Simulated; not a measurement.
# BH3O3: harmonic frequencies at the relaxed geometry in Python

At which frequencies does BH3O3 vibrate? The task is harmonic frequencies at the relaxed geometry, for BH3O3. SMILES: OB(O)O.

Program: an electronic-structure code, driven from Python. Level of theory: CAM-B3LYP/cc-pVDZ. These are calculated values, not measurements.

### 1 The structure

Bond lengths: O1–B2 1.460 Å, B2–O3 1.460 Å, B2–O4 1.461 Å, O1–H5 0.990 Å, O3–H6 0.990 Å, O4–H7 0.990 Å. Angles: O1–B2–O3 120.0°, O1–B2–O4 120.0°, O3–B2–O4 120.0°, B2–O1–H5 104.6°, B2–O3–H6 104.6°, B2–O4–H7 104.6°.

The script holds or builds the structure itself.

### 2 The script

File freq_bh3o3.py:

```python
'''Harmonic frequencies of BH3O3 at its relaxed geometry.'''

from dataclasses import dataclass
import logging
import sys

import dft as az
import numpy as np

logging.basicConfig(stream=sys.stdout, format='%(name)s: %(message)s')
logger = logging.getLogger('calc')
logger.setLevel(logging.INFO)


@dataclass(frozen=True)
class Settings:
    basis: str = 'cc-pVDZ'
    xc: str = 'cam_b3lyp'


settings = Settings()

geometry_ang = [
    ('O', (-1.32, -0.7294, -0.166)),
    ('B', (-0.0477, -0.0509, -0.3978)),
    ('O', (-0.0168, 1.396, -0.5941)),
    ('O', (1.1913, -0.8221, -0.455)),
    ('H', (-1.4291, -0.7271, 0.8184)),
    ('H', (0.1016, 1.7694, 0.3156)),
    ('H', (1.5207, -0.8359, 0.4789)),
]
bh3o3 = az.Crystal.molecule()
for symbol, xyz in geometry_ang:
    bh3o3 = bh3o3.atom(symbol, xyz)

setup = (
    bh3o3.calculation()
    .basis(gaussian=settings.basis)
    .functional(settings.xc)
)
symbols = [site.symbol for site in bh3o3.cartesian_sites]
start = np.array([site.position_ang for site in bh3o3.cartesian_sites], dtype=float)
data = setup.relax(force_tolerance=0.003, max_steps=100).run().report
end = np.array(data['positions_ang'])

logger.info('final positions (A) and the move of each atom')
for symbol, xyz, old in zip(symbols, end, start):
    logger.info(f'{symbol:2s} {xyz[0]:10.5f} {xyz[1]:10.5f} {xyz[2]:10.5f}   {np.linalg.norm(xyz - old):7.4f}')

# same settings at the minimum
minimum = az.Crystal.molecule()
for symbol, place in zip(symbols, end):
    minimum = minimum.atom(symbol, place.tolist())
vibrating = (
    minimum.calculation()
    .basis(gaussian=settings.basis)
    .functional(settings.xc)
    .phonons(temperatures=(298.15, 498.15, 100))
)
vib = vibrating.run().report['vibrations']
sums = vib['harmonic_sums']
modes = [m['omega_inv_cm'] for m in sums['modes_at_gamma'] if m['rigid_motion'] == 'no']
print('frequencies (1/cm):', ' '.join(f'{w:.0f}' for w in modes))
print('imaginary modes:', sum(w < 0 for w in modes), ' zero-point energy:', round(sums['zero_point_energy_ev'], 4), 'eV')
logger.info('T (K)   F_vib (eV)   S_vib (meV/K)   C_vib (meV/K)')
for row in zip(sums['temperatures_k'], sums['vibrational_free_energy_ev'], vib['entropy_ev_per_k'], vib['heat_capacity_ev_per_k']):
    logger.info(f'{row[0]:6.1f} {row[1]:11.4f} {1000 * row[2]:13.4f} {1000 * row[3]:15.4f}')

# all hydrogen replaced by deuterium
heavier = vibrating.phonons(masses={'H': 2.014102}).run().report['vibrations']['harmonic_sums']
print('deuterated (1/cm):', ' '.join(f'{m["omega_inv_cm"]:.0f}' for m in heavier['modes_at_gamma'] if m['rigid_motion'] == 'no'))
print('zero-point energy falls by', round(sums['zero_point_energy_ev'] - heavier['zero_point_energy_ev'], 4), 'eV')
```

### 3 The input behind the calls

The package turns the script's settings into the engine's input (first run):

```yaml
crystal:
  periodic: [false, false, false]
  atoms:
    - { symbol: O, position_ang: [-1.32, -0.7294, -0.166] }
    - { symbol: B, position_ang: [-0.0477, -0.0509, -0.3978] }
    - { symbol: O, position_ang: [-0.0168, 1.396, -0.5941] }
    - { symbol: O, position_ang: [1.1913, -0.8221, -0.455] }
    - { symbol: H, position_ang: [-1.4291, -0.7271, 0.8184] }
    - { symbol: H, position_ang: [0.1016, 1.7694, 0.3156] }
    - { symbol: H, position_ang: [1.5207, -0.8359, 0.4789] }
basis:
  gaussian:
    orbitals: cc-pVDZ
hamiltonian:
  xc: cam_b3lyp
relax:
  f_tol: 0.003
  max_steps: 100
```

### 4 Launch

Launch:

```sh
> python freq_bh3o3.py
```

Log:

```text
calc: final positions (A) and the move of each atom
calc: O    -1.33222   -0.23674    0.19016    0.6080
calc: B     0.00001   -0.00000   -0.00001    0.4039
calc: O     0.44346    1.27428   -0.21583    0.6081
calc: O     0.88877   -1.03754    0.02566    0.6074
calc: H    -1.50358   -1.17594    0.33056    0.6671
calc: H    -0.28733    1.90441   -0.20847    0.6664
calc: H     1.79089   -0.72847   -0.12207    0.6676
frequencies (1/cm): 439 440 440 532 532 693 885 1037 1037 1039 1499 1499 3868 3868 3869
imaginary modes: 0  zero-point energy: 1.3438 eV
calc: T (K)   F_vib (eV)   S_vib (meV/K)   C_vib (meV/K)
calc:  298.1      1.3281        0.1896          0.3918
calc:  398.1      1.3024        0.3246          0.5420
calc:  498.1      1.2632        0.4588          0.6549
deuterated (1/cm): 319 394 394 397 397 692 729 828 828 914 1476 1476 2815 2815 2817
zero-point energy falls by 0.2719 eV
```

Wall time 2.5 min (1 thread of AMD EPYC 7R43 (Zen 3), shared host); peak memory 0.22 GiB.

### 5 Inputs of later runs

The engine's inputs for the other runs:

Run 2, against run 1:

```diff
@@ -4,7 +4,7 @@
-    - { symbol: O, position_ang: [-1.32, -0.7294, -0.166] }
-    - { symbol: B, position_ang: [-0.0477, -0.0509, -0.3978] }
-    - { symbol: O, position_ang: [-0.0168, 1.396, -0.5941] }
-    - { symbol: O, position_ang: [1.1913, -0.8221, -0.455] }
-    - { symbol: H, position_ang: [-1.4291, -0.7271, 0.8184] }
-    - { symbol: H, position_ang: [0.1016, 1.7694, 0.3156] }
-    - { symbol: H, position_ang: [1.5207, -0.8359, 0.4789] }
+    - { symbol: O, position_ang: [-1.332221560857041, -0.23674278063595713, 0.19015723802556295] }
+    - { symbol: B, position_ang: [5.983203876831731e-06, -2.2916068270257427e-06, -5.284894261117345e-06] }
+    - { symbol: O, position_ang: [0.44346291352763, 1.2742840107115203, -0.21583314805742637] }
+    - { symbol: O, position_ang: [0.8887699701823427, -1.0375380209086043, 0.02565866964999601] }
+    - { symbol: H, position_ang: [-1.5035767639355522, -1.175936012015114, 0.3305644510579979] }
+    - { symbol: H, position_ang: [-0.28732776303519725, 1.9044050441023581, -0.20846988758227508] }
+    - { symbol: H, position_ang: [1.7908872209139408, -0.7284699496473751, -0.12207203819959433] }
@@ -16,3 +16,5 @@
-relax:
-  f_tol: 0.003
-  max_steps: 100
+phonons:
+  temperatures:
+    t_min: 298.15
+    t_max: 498.15
+    t_step: 100.0
```

Run 3, against run 1:

```diff
@@ -4,7 +4,7 @@
-    - { symbol: O, position_ang: [-1.32, -0.7294, -0.166] }
-    - { symbol: B, position_ang: [-0.0477, -0.0509, -0.3978] }
-    - { symbol: O, position_ang: [-0.0168, 1.396, -0.5941] }
-    - { symbol: O, position_ang: [1.1913, -0.8221, -0.455] }
-    - { symbol: H, position_ang: [-1.4291, -0.7271, 0.8184] }
-    - { symbol: H, position_ang: [0.1016, 1.7694, 0.3156] }
-    - { symbol: H, position_ang: [1.5207, -0.8359, 0.4789] }
+    - { symbol: O, position_ang: [-1.332221560857041, -0.23674278063595713, 0.19015723802556295] }
+    - { symbol: B, position_ang: [5.983203876831731e-06, -2.2916068270257427e-06, -5.284894261117345e-06] }
+    - { symbol: O, position_ang: [0.44346291352763, 1.2742840107115203, -0.21583314805742637] }
+    - { symbol: O, position_ang: [0.8887699701823427, -1.0375380209086043, 0.02565866964999601] }
+    - { symbol: H, position_ang: [-1.5035767639355522, -1.175936012015114, 0.3305644510579979] }
+    - { symbol: H, position_ang: [-0.28732776303519725, 1.9044050441023581, -0.20846988758227508] }
+    - { symbol: H, position_ang: [1.7908872209139408, -0.7284699496473751, -0.12207203819959433] }
@@ -16,3 +16,7 @@
-relax:
-  f_tol: 0.003
-  max_steps: 100
+phonons:
+  temperatures:
+    t_min: 298.15
+    t_max: 498.15
+    t_step: 100.0
+  masses:
+    - { species: H, mass: 2.014102 }
```

### 6 The runs side by side

From the records of these 3 runs:

```csv
run,kind of run,energy from run 2 (eV),SCF cycles in all,CPU time (s)
1,relaxation,0.0000,85,22
2,phonons,0.0000,265,64
3,phonons,0.0000,265,65
```

### 7 Path of the relaxation of run 1

The steps of the relaxation:

```
step  energy from step 1 (eV)  largest force component (eV/Å)
   1                   0.0000                          2.4328
   2                  -0.2083                          2.8574
   3                  -0.3540                          1.7041
   4                  -0.7416                          0.6715
   5                  -1.4389                          1.0041
   6                  -1.6342                          1.6753
   7                  -1.9561                          0.2469
   8                  -1.9563                          0.2426
   9                  -1.9700                          0.0261
  10                  -1.9700                          0.0097
  11                  -1.9700                          0.0001
```

Step 1 is the start.

Before: Bond lengths: O1–B2 1.460 Å, B2–O3 1.460 Å, B2–O4 1.461 Å, O1–H5 0.990 Å, O3–H6 0.990 Å, O4–H7 0.990 Å. Angles: O1–B2–O3 120.0°, O1–B2–O4 120.0°, O3–B2–O4 120.0°, B2–O1–H5 104.6°, B2–O3–H6 104.6°, B2–O4–H7 104.6°.

After: Bond lengths: O1–B2 1.366 Å, B2–O3 1.366 Å, B2–O4 1.366 Å, O1–H5 0.965 Å, O3–H6 0.965 Å, O4–H7 0.965 Å. Angles: O1–B2–O3 120.0°, O1–B2–O4 120.0°, O3–B2–O4 120.0°, B2–O1–H5 111.2°, B2–O3–H6 111.2°, B2–O4–H7 111.2°.

### 8 Harmonic frequencies

Frequencies (cm⁻¹; negative: imaginary): 439, 440, 440, 532, 532, 693, 885, 1037, 1037, 1039, 1499, 1499, 3868, 3868, 3869.

### 9 Summary of results

| quantity | value |
| --- | --- |
| runs compared | 3 |
| highest frequency | 3869 cm⁻¹ |
| imaginary modes | 0 |
| zero-point energy | 1.344 eV |

Run 1: The relaxation took 10 moves; the largest shift is 0.668 Å. All frequencies are real, so the geometry is a minimum. The values are harmonic; measured fundamentals also hold anharmonic shifts, mostly downward for stretches. The frequencies are harmonic and unscaled, in a modest basis. The result belongs to the one conformer reached from this start, and soft torsions count as harmonic oscillators.
